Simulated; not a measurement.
# TaCr3: a single point and what it writes

Aim: for TaCr3, a structure type of another compound, with these elements put in, find whether it is a metal or has a gap, how the charge is shared and how far the cell is from equilibrium. The atoms and the cell stay fixed.

Computed, not measured: unnamed code, DFT, a composed functional ({exchange: r2scan, correlation: pbesol}), no spin polarisation, plane waves, PAW.

### 1 Geometry

It takes space group Pmmn (No. 59, orthorhombic). The conventional cell has a = 4.350 Å, b = 5.233 Å, c = 4.638 Å, α = 90.00°, β = 90.00°, γ = 90.00°. Around Ta (site symmetry mm2) lie 12 Cr at 2.62 to 2.67 Å. Around Cr (site symmetry m) lie 8 Cr at 2.62 to 2.67 Å and 4 Ta at 2.65 to 2.66 Å. Cr (site symmetry mm2) has 4 Ta at 2.62 to 2.67 Å and 8 Cr at 2.65 to 2.66 Å as nearest neighbours.

Its coordinates follow in the input file.

Its first density is an earlier solution for the same cell, read from a checkpoint.

### 2 Self-consistent run

input.yaml reads:

```yaml
crystal:
  lattice:
    - [5.23262916, 0.0, 0.0]
    - [0.0, 4.35026476, 0.0]
    - [0.0, 0.0, 4.63754599]
  atoms:
    - { symbol: Ta, position: [0.0, 0.0, 0.667] }
    - { symbol: Ta, position: [0.5, 0.5, 0.333] }
    - { symbol: Cr, position: [0.25, 0.0, 0.167] }
    - { symbol: Cr, position: [0.75, 0.0, 0.167] }
    - { symbol: Cr, position: [0.75, 0.5, 0.833] }
    - { symbol: Cr, position: [0.25, 0.5, 0.833] }
    - { symbol: Cr, position: [0.0, 0.5, 0.333] }
    - { symbol: Cr, position: [0.5, 0.0, 0.667] }
  symmetry: { tolerance: 0.0003 }
kpoints:
  mp_grid: { grid: [7, 8, 7], shift: [0, 0, 0] }
  band_path:
    path:
      - [0.0, 0.0, 0.0]
      - [0.0, 0.5, 0.0]
      - [0.5, 0.5, 0.0]
      - [0.5, 0.0, 0.0]
      - [0.0, 0.0, 0.0]
      - [0.0, 0.0, -0.5]
      - [0.0, 0.5, -0.5]
      - [0.5, 0.5, -0.5]
      - [0.5, 0.0, -0.5]
    npoints: 6
magnetization:
  spin_polarized: false
scf:
  occupations: { method: fermi_dirac }
  lower_state_search: "off"
  max_iter: 200
hamiltonian:
  pseudopotentials: { kind: paw }
  xc: { exchange: r2scan, correlation: pbesol }
basis:
  ecutwfc: 500
  fft_grid_basis: typed
output:
  forces: true
  stress: true
  eigenvalues: true
  bader: true
  populations: true
  elf: true
  write_potential: true
  volumetric_format: npy
  dos:
    e_range: [-12, 8]
    de: 0.05
    projected: { site_lists: { Cr: [Cr], Ta: [Ta] } }
checkpoint:
  read: saved_state
```

Standard output:

```text
Warning: RAYON_NUM_THREADS=1 ignored (pool sized by the plan → 1); use --threads N
Engine: dft, aarch64-unknown-linux-gnu
Pseudopotentials: kind: paw
Pseudopotential: Ta, paw, valence charge 13, recommended cutoff 500 eV (meta_gga), Ta.paw
Pseudopotential: Cr, paw, valence charge 14, recommended cutoff 500 eV (meta_gga), Cr.paw
Functional definition: unnamed
  exchange = r2scan_x
  correlation = pbe_c(beta = 0.046)
Crystal: 8 atoms, lattice volume = 105.566 Å³
Basis set: ecut = 500 eV, 2673 PW (Γ), exchange–correlation on 160×128×144 points (64 copies of the dense FFT grid, shifted against one another)
Bands: 66, of which v1, the nominal top of the filled ones, is band 55 counted from 1 (54 counted from 0)
Symmetry: 8 space group operations
Space group: Pmmn (ITA 59), of the structure as read, at distance tolerance 1.4e-3 Å
k-points: 80 of 392
Non-local potential: Ta, projectors of the file, l = 0: 3, l = 1: 2, l = 2: 2, l = 3: 1
Non-local potential: Cr, projectors of the file, l = 0: 3, l = 1: 2, l = 2: 3, l = 3: 1
PAW form: soft (Blöchl's): semilocal exchange-correlation on the pseudo side does not see the compensation charge
PAW frozen core: Ta, regenerated for the run's functional (the file was generated under x = pbe(κ = 0.804, μ = 0.2195149727645171), c = pbe(β = 0.06672455060314922))
PAW frozen core: Cr, regenerated for the run's functional (the file was generated under x = pbe(κ = 0.804, μ = 0.2195149727645171), c = pbe(β = 0.06672455060314922))
PAW one-centre angular grid: Ta, 590 points (default); XC on 160 Gauss nodes
PAW one-centre angular grid: Cr, 590 points (default); XC on 160 Gauss nodes
Initial density: read from a saved state, or passed on in memory by an earlier SCF of this step, an earlier step, the calling program or the single point that the run made first
Initial wavefunctions: pseudopotential atomic-orbital guess
Functional: x = r2scan, c = pbesol(β = 0.046); τ floored in thin density (d = 2e-4 eV/Å³)
iter 1 solved again at ethr=2.06e-6 eV; its pass at ethr=3.10e-3 eV (dr2=2.27e-3 eV) is discarded
SCF iter   1: F=-40224.711410 eV  HF=-40224.696018 eV  |F-HF|=1.54e-2  |Δ(HF+E_count)|=         —  Δρ=2.25e-3  dr2=1.32e-3  dr2_τ=4.65e-3  ethr=2.06e-6  ⟨swp⟩=3.4  Hψ=30096  notcnv=0
preconditioner: auto → Kerker (q_TF=auto, 2.747 Å⁻¹)  [metal: Δε(μ)=0.004 eV  Ē_g=3.245 eV  σ=0.100 eV  W_gap=0.01  n_scr=30 (ndim 8)  ℏωp=24.5 eV  f_vac=0.000  D(μ)=14.06/eV (n_scr^D=208)]
SCF iter   2: F=-40224.712378 eV  HF=-40224.710809 eV  |F-HF|=1.57e-3  |Δ(HF+E_count)|=   1.48e-2  Δρ=1.28e-3  dr2=4.56e-4  dr2_τ=5.38e-4  ethr=1.20e-6  ⟨swp⟩=2.0  Hψ=10419  notcnv=0
SCF iter   3: F=-40224.711909 eV  HF=-40224.712188 eV  |F-HF|=2.79e-4  |Δ(HF+E_count)|=   1.38e-3  Δρ=1.02e-3  dr2=9.55e-4  dr2_τ=1.55e-4  ethr=4.15e-7  ⟨swp⟩=2.0  Hψ=7604  notcnv=0
SCF iter   4: F=-40224.709440 eV  HF=-40224.712780 eV  |F-HF|=3.34e-3  |Δ(HF+E_count)|=   5.91e-4  Δρ=1.59e-3  dr2=3.59e-3  dr2_τ=9.89e-5  ethr=4.15e-7  ⟨swp⟩=2.0  Hψ=7821  notcnv=0  recentre
SCF iter   5: F=-40224.712521 eV  HF=-40224.712649 eV  |F-HF|=1.28e-4  |Δ(HF+E_count)|=   1.31e-4  Δρ=4.73e-4  dr2=2.33e-4  dr2_τ=1.65e-5  ethr=4.15e-7  ⟨swp⟩=2.0  Hψ=7498  notcnv=0
SCF iter   6: F=-40224.712708 eV  HF=-40224.712712 eV  |F-HF|=4.87e-6  |Δ(HF+E_count)|=   6.38e-5  Δρ=1.04e-4  dr2=1.07e-5  dr2_τ=4.61e-7  ethr=2.12e-7  ⟨swp⟩=2.4  Hψ=7070  notcnv=0
SCF iter   7: F=-40224.712715 eV  HF=-40224.712714 eV  |F-HF|=2.09e-7  |Δ(HF+E_count)|=   1.89e-6  Δρ=2.26e-5  dr2=3.17e-7  dr2_τ=6.25e-8  ethr=9.75e-9  ⟨swp⟩=2.0  Hψ=6786  notcnv=0
SCF iter   8: F=-40224.712715 eV  HF=-40224.712715 eV  |F-HF|=1.68e-8  |Δ(HF+E_count)|=   3.69e-7  Δρ=4.77e-6  dr2=1.36e-8  dr2_τ=2.96e-9  ethr=9.09e-11  ⟨swp⟩=8.6  Hψ=34172  notcnv=0
SCF 1 converged in 8 iterations: F = -40224.712715 eV  dr2 = 1.36e-8
NSCF: frozen V_eff on 49 k-points
SCF converged after 8 iterations
Free energy (F): -40224.712715 eV
Harris-Foulkes:  -40224.712715 eV  (|F-HF|=1.68e-8)
Internal energy: -40224.251281 eV  (E = F + TS)
E sigma→0 (E₀):  -40224.481998 eV
Entropy (-TS):   -0.461434 eV (-57.679 meV/atom)
Fermi energy:    18.976012 eV
--- Per-component energies (eV) ---
  E_band       = -1233.324565
  E_kinetic    = 2803.754411
  E_local      = -8523.152830  (includes V_loc(G=0)·N_el)
  E_nonlocal   = 511.413507
  E_hartree    = 3649.150680
  E_xc         = -1234.396183
  E_vxc        = -1701.227679  (∫ρ·V_xc dr)
  E_paw        = -24111.758040  (= ΣΔE_a)
  E_vpaw       = -1746.991576  (= ΣTr[D̂ρ^β])
  E_aug_tail   = 0.001513  (compensation charges beyond the density's cutoff)
  E_vtau       = 124.573946  (kinetic-family band-sum trace: ∫τ·v_τ [+ j·A + Jᵃ·Aᵃ] dr)
  E_ewald      = -13315.425319
  E_core_change = -3.839018  (= ΣΔE_core)
  E_smearing   = -0.461434  (= −TS)
  E_closure    = 0.000000  (closes the sum)
  Σ components = -40224.712715   (vs F -40224.712715, Δ=0.00e0)
--- Forces (eV/Å), atoms counted from 1 ---
  atom   1  Ta     0.00000000    -0.00000000    -0.31549478
  atom   2  Ta     0.00000000     0.00000000     0.31549478
  atom   3  Cr     0.17019559    -0.00000000    -0.57258831
  atom   4  Cr    -0.17019559     0.00000000    -0.57258831
  atom   5  Cr     0.17019559     0.00000000     0.57258831
  atom   6  Cr    -0.17019559     0.00000000     0.57258831
  atom   7  Cr     0.00000000    -0.00000000    -0.91747889
  atom   8  Cr     0.00000000     0.00000000     0.91747889
  max |Σ_I F_I| component: 1.11e-16 eV/Å
--- Stress (GPa, compression-positive) ---
       -9.272695      -0.000000       0.000000
       -0.000000      15.546245       0.000000
        0.000000       0.000000       0.674092
  P = ⅓ Tr σ = 2.3159 GPa (23.159 kbar)
--- Band table (eV; the first three rows and the last of 80) ---
  k-point 0: bands = ["-56.1232", "-56.0466", "-56.0375", "-56.0365", "-56.0013", "-55.9998", "-50.3234", "-50.3228", "-26.1015", "-26.0985", "-26.0873", "-26.0254", "-26.0188", "-25.9323", "-25.9020", "-25.8993", "-25.8636", "-25.8060", "-25.7809", "-25.7223", "-25.7155", "-25.7016", "-25.6897", "-25.6628", "-25.6581", "-25.6523", "-16.2823", "-16.2669", "-16.2620", "-16.2550", "-16.2412", "-16.2294", "10.5007", "14.3570", "14.9920", "15.0042", "15.3692", "15.4472", "15.5000", "15.8267", "16.1339", "16.2728", "16.2806", "16.5389", "16.6427", "17.8152", "17.9881", "18.0491", "18.4622", "18.4984", "18.5973", "18.6839", "18.7878", "18.8378", "18.9550", "19.0031", "19.0043", "19.2781", "19.3081", "19.4101", "19.5819", "19.8998", "20.0569", "20.2034", "21.1802", "21.1822"]
  k-point 1: bands = ["-56.1199", "-56.0495", "-56.0365", "-56.0364", "-56.0027", "-55.9999", "-50.3238", "-50.3227", "-26.1257", "-26.0925", "-26.0581", "-26.0340", "-25.9893", "-25.9381", "-25.9299", "-25.8988", "-25.8525", "-25.8316", "-25.7408", "-25.7327", "-25.7231", "-25.7037", "-25.7021", "-25.6600", "-25.6553", "-25.6485", "-16.2792", "-16.2688", "-16.2635", "-16.2584", "-16.2400", "-16.2292", "10.6979", "14.4965", "14.7267", "15.1348", "15.3475", "15.4294", "15.5317", "15.6469", "15.7141", "16.0007", "16.0865", "16.9049", "17.1441", "17.6976", "18.0958", "18.1338", "18.1758", "18.6506", "18.6538", "18.7093", "18.8651", "18.8963", "18.9019", "18.9107", "18.9392", "19.1443", "19.2705", "19.3854", "19.5101", "19.8279", "19.9946", "20.5129", "21.1691", "21.2283"]
  k-point 2: bands = ["-56.1108", "-56.0588", "-56.0363", "-56.0320", "-56.0068", "-56.0001", "-50.3244", "-50.3227", "-26.1466", "-26.0770", "-26.0611", "-25.9855", "-25.9608", "-25.9535", "-25.9403", "-25.8985", "-25.8976", "-25.7946", "-25.7620", "-25.7442", "-25.7356", "-25.7107", "-25.7033", "-25.6579", "-25.6431", "-25.6417", "-16.2730", "-16.2720", "-16.2666", "-16.2662", "-16.2377", "-16.2291", "11.2637", "14.1164", "14.8670", "15.1355", "15.1823", "15.2879", "15.3255", "15.4594", "15.6375", "15.6743", "16.1240", "17.1359", "17.6391", "17.7455", "17.8005", "18.0610", "18.3176", "18.4295", "18.5944", "18.6556", "18.6650", "18.8365", "18.9370", "18.9847", "19.0428", "19.0498", "19.4402", "19.5009", "19.6644", "19.7760", "19.8340", "20.9095", "21.0049", "21.0861"]
  k-point 79: bands = ["-56.0494", "-56.0494", "-56.0397", "-56.0397", "-56.0328", "-56.0328", "-50.3252", "-50.3252", "-26.0454", "-26.0454", "-26.0230", "-26.0230", "-25.9648", "-25.9648", "-25.9242", "-25.9242", "-25.7877", "-25.7877", "-25.7761", "-25.7761", "-25.7216", "-25.7216", "-25.7173", "-25.7173", "-25.6899", "-25.6899", "-16.2895", "-16.2895", "-16.2679", "-16.2679", "-16.2460", "-16.2460", "14.5873", "14.5873", "14.7659", "14.7659", "15.1164", "15.1164", "15.2220", "15.2220", "16.9527", "16.9527", "17.0645", "17.0645", "17.1299", "17.1299", "17.2003", "17.2003", "17.8925", "17.8925", "18.1002", "18.1002", "18.3191", "18.3191", "18.6074", "18.6074", "19.5399", "19.5399", "19.6969", "19.6969", "19.9678", "19.9678", "20.0958", "20.0958", "21.0465", "21.0465"]
--- Löwdin populations: 8 sites ---
  site symbol       q [e]
     0     Ta     12.9041
     1     Ta     12.9041
     2     Cr     13.9134
     3     Cr     13.9134
     4     Cr     13.9134
     5     Cr     13.9134
     6     Cr     13.9036
     7     Cr     13.9036
  spilling = 0.006646 (of n_electrons = 110.000000)
--- Bader charges: 8 sites ---
  site symbol  charge [e]  shift [e]
     0     Ta      0.1985     0.0053
     1     Ta      0.1985     0.0053
     2     Cr     -0.0815     0.0014
     3     Cr     -0.0815     0.0014
     4     Cr     -0.0815     0.0014
     5     Cr     -0.0815     0.0014
     6     Cr     -0.0354     0.0024
     7     Cr     -0.0355     0.0024
  estimated error of the sums over rays = 7.7e-4 e
```

Run time: 4 min. Hardware: 1 thread of an Arm CPU, shared host; peak memory 0.87 GiB.

### 3 How far from equilibrium

The largest forces, with each atom's nearest neighbour:

```
atom  force (eV/Å)  nearest  distance (Å)             direction
 Cr7         0.917      Ta2          2.62  (others are as near)
 Cr8         0.917      Ta1          2.62  (others are as near)
 Cr3         0.597      Cr4          2.62  (others are as near)
 Cr5         0.597      Cr6          2.62  (others are as near)
 Cr4         0.597      Cr3          2.62  (others are as near)
 Cr6         0.597      Cr5          2.62  (others are as near)
 Ta1         0.315      Cr8          2.62  (others are as near)
 Ta2         0.315      Cr7          2.62  (others are as near)
```

Diagonalising the stress gives -9.27, 0.67, 15.55 GPa, so P = 2.32 GPa (positive in compression).

### 4 Bands along the path

bands.tsv at the labelled points (eV, zero at the Fermi level):

```
point  band 56  band 57  band 58  band 59  band 60  band 61
    Γ     0.03     0.03     0.30     0.33     0.43     0.61
    X    -0.11     0.52     0.52     0.77     0.77     1.12
    S    -0.62     0.32     0.32     0.50     0.50     0.86
    Y     0.08     0.23     0.23     0.57     0.57     0.65
    Γ     0.03     0.03     0.30     0.33     0.43     0.61
    Z     0.28     0.30     0.32     0.33     0.63     0.78
    U     0.77     1.02     1.02     1.09     1.09     1.25
    R    -0.62     0.57     0.57     0.73     0.73     1.00
    T    -0.29     0.09     0.09     0.46     0.46     0.82
```

The same bands between the corners:

```
distance (1/Å)  band 58  band 59
          0.00     0.30     0.33
          0.24     0.23     0.30
          0.48     0.23     0.43
          0.72     0.52     0.77
          0.92     0.32     0.64
          1.12    -0.04     0.64
          1.32     0.32     0.50
          1.56     0.26     0.58
          1.80     0.29     0.54
          2.04     0.23     0.57
          2.24     0.29     0.42
          2.44     0.21     0.26
          2.65     0.30     0.33
          2.87     0.08     0.30
          3.10     0.16     0.57
          3.32     0.32     0.33
          3.56     0.39     0.73
          3.80     0.61     0.88
          4.04     1.02     1.09
          4.24     0.84     1.04
          4.44     0.65     0.82
          4.65     0.57     0.73
          4.89     0.24     0.52
          5.13     0.03     0.28
          5.37     0.09     0.46
```

### 5 Density of states

States per cell by energy window, from dos.tsv and pdos.tsv (tetrahedra; eV from the Fermi level):

```
from    to  total  Cr s  Cr d  Ta d
-4.5  -4.0   3.09  0.59  1.47  0.85
-4.0  -3.5   3.90  0.38  2.21  1.09
-3.5  -3.0   4.53  0.20  2.91  1.21
-3.0  -2.5   3.25  0.12  2.25  0.74
-2.5  -2.0   5.10  0.14  3.77  1.00
-2.0  -1.5   5.30  0.18  4.07  0.84
-1.5  -1.0   2.98  0.11  2.35  0.38
-1.0  -0.5   6.33  0.16  5.22  0.74
-0.5   0.0   7.05  0.25  5.80  0.73
 0.0   0.5   7.08  0.25  5.65  0.87
 0.5   1.0   5.72  0.17  4.57  0.74
```

The bands computed are complete only to about 1.6 eV above the Fermi level.

### 6 Atomic charges

By element, from the tables in the log (a charge is positive for electrons lost):

```
element  atoms  Bader charge (e)  Bader volume (Å³)  Löwdin charge (e)
     Ta      2             +0.20               15.6              +0.10
     Cr      6    -0.08 to -0.04       12.2 to 12.5     +0.09 to +0.10
```

The Löwdin projection spills 0.7 % of the electrons and depends on the orbitals chosen; where it disagrees with Bader's partition, neither is an observable.

### 7 Maps of the fields

Maps in the plane spanned by a and c at height 0.000 along b (axes of the input's cell), one cell: a runs left to right (16 points from zero), c bottom to top (14 points), 90° apart. Inside the augmentation spheres the fields are the smooth ones.

Valence density. Values in e/Å³, 14 rows by 16 columns:
```
 0.34  0.33  0.32  0.36  0.39  0.34  0.29  0.27  0.27  0.27  0.29  0.34  0.39  0.36  0.32  0.33
 1.15  0.85  0.46  0.34  0.33  0.32  0.34  0.49  0.65  0.49  0.34  0.32  0.33  0.34  0.46  0.85
 3.93  3.11  1.30  0.44  0.34  0.38  0.77  2.95  5.05  2.95  0.77  0.38  0.34  0.44  1.30  3.11
 3.97  4.52  2.65  0.65  0.36  0.49  2.31 10.30 17.70 10.30  2.31  0.49  0.36  0.65  2.65  4.52
 3.34  4.52  2.93  0.69  0.35  0.50  2.76 12.40 21.30 12.40  2.76  0.50  0.35  0.69  2.93  4.52
 4.43  3.87  1.78  0.47  0.31  0.38  1.15  4.94  8.41  4.94  1.15  0.38  0.31  0.47  1.78  3.87
 1.91  1.40  0.59  0.33  0.28  0.30  0.41  0.83  1.29  0.83  0.41  0.30  0.28  0.33  0.59  1.40
 0.47  0.42  0.34  0.31  0.31  0.31  0.31  0.34  0.37  0.34  0.31  0.31  0.31  0.31  0.34  0.42
 0.34  0.34  0.38  0.53  0.70  0.54  0.37  0.32  0.31  0.32  0.37  0.54  0.70  0.53  0.38  0.34
 0.33  0.37  0.79  3.01  5.09  3.01  0.77  0.36  0.32  0.36  0.77  3.01  5.09  3.01  0.79  0.37
 0.33  0.45  2.23 10.30 17.70 10.30  2.22  0.45  0.33  0.45  2.22 10.30 17.70 10.30  2.23  0.45
 0.31  0.46  2.64 12.40 21.30 12.40  2.64  0.45  0.31  0.45  2.64 12.40 21.30 12.40  2.64  0.46
 0.29  0.36  1.14  5.00  8.46  4.99  1.12  0.34  0.27  0.34  1.12  4.99  8.46  5.00  1.14  0.36
 0.28  0.29  0.42  0.87  1.33  0.85  0.39  0.26  0.24  0.26  0.39  0.85  1.33  0.87  0.42  0.29
```

ELF. Ten even steps from '0' (0.04) to '9' (0.94):
```
1122222222222221
4313541111145313
7741421575124147
1572214898412275
0472215999512274
6761212787212167
6521431232134125
2122233222332221
5411111454111114
5215751242157512
3148984131489841
3159995121599951
3127872131278721
4212321242123212
```

Atoms within 0.2 Å of the plane, in fractions of a and c: Ta at (0.00, 0.67), Cr at (0.25, 0.17), Cr at (0.75, 0.17), Cr at (0.50, 0.67).

Along short contacts, where the density is least:

```
contact  length (Å)  minimum at (fraction)  density (e/Å³)   ELF
Ta1–Cr8       2.616                   0.53           0.361  0.27
Cr3–Cr4       2.616                   0.50           0.320  0.32
```

```
fraction  Ta1–Cr8  Cr3–Cr4
     0.2     4.09     5.81
     0.3     1.85     1.22
     0.4    0.554    0.404
     0.5    0.363     0.32
     0.6    0.448    0.404
     0.7     1.32     1.22
     0.8     5.94     5.81
```

(Smooth valence density in e/Å³ at fractions of each contact.)

### 8 Results

| quantity | value |
| --- | --- |
| largest force | 0.917 eV/Å on Cr |
| pressure | 2.3 GPa |
| character | metal |
| density of states, mean within 0.25 eV of the Fermi level | 14 per eV per cell |
| Bader charges | Ta +0.20, Cr -0.08 to -0.04 e |

**Reading.** Bands cross the Fermi level: a metal; within 0.25 eV of the Fermi level the density of states averages 14 per eV per cell, mostly Cr d (81 %). By Bader's partition Ta gives up most (+0.20 e) and Cr takes most (-0.07 e). The atoms are not at rest: the largest force, 0.92 eV/Å, acts on Cr. At 2.3 GPa the cell is compressed and would expand, and unequal principal stresses would change its shape.

Keep in mind: no spin polarisation, so a magnetic state may lie lower.
